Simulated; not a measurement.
# ZrIr: the cost of one run

Method: DFT PBEsol, scalar-relativistic, plane waves, PAW.

1 further run of the same task is left out (it didn't finish).

## Step 1: The structure to begin with

Symmetry: P4/mmm, No. 123, tetragonal system. Conventional cell: a = 3.136 Å, b = 3.136 Å, c = 3.663 Å, α = 90.00°, β = 90.00°, γ = 90.00°. Zr (site symmetry 4/mmm) is surrounded by 8 Ir at 2.88 Å and 4 Zr at 3.14 Å. Ir (site symmetry 4/mmm) is surrounded by 8 Zr at 2.88 Å and 4 Ir at 3.14 Å.

As a file:

```xyz
2
Lattice="3.1361 0.0000 0.0000 0.0000 3.1361 0.0000 0.0000 0.0000 3.6631" Properties=species:S:1:pos:R:3 pbc="T T T"
Zr    1.5681    1.5681    1.8315
Ir    0.0000    0.0000    0.0000
```

The structure comes from the Materials Project (structure only).

## Step 2: A distortion that keeps the symmetry

Against the listed cell: strain xx, yy, zz, yz, xz, xy = +1.9, +1.9, +0.4, +0.0, +0.0, +0.0 %.

input.yaml

```yaml
crystal:
  lattice:
    - [3.1956606529, 0.0, 0.0]
    - [0.0, 3.1956606529, 0.0]
    - [0.0, 0.0, 3.6776836413]
  atoms:
    - { symbol: Zr, position: [0.5, 0.5, 0.5] }
    - { symbol: Ir, position: [0.0, 0.0, 0.0] }
basis:
  ecutwfc: 420
kpoints:
  mp_grid: { grid: [14, 14, 12] }
hamiltonian:
  xc: pbesol
scf:
  occupations: { method: gaussian, width: 0.1 }
output:
  forces: true
  stress: true
  eigenvalues: true
```

Started as:

```console
$ dft run input.yaml --threads 1 --pin off --max-ram 1331MiB --backend cpu --events-out ev --progress --plain --runs-dir out
```

Q: Estimate wall time and peak memory on 1 thread of an x86-64 CPU, shared host.

About 21 s, with a peak of 0.46 GiB.
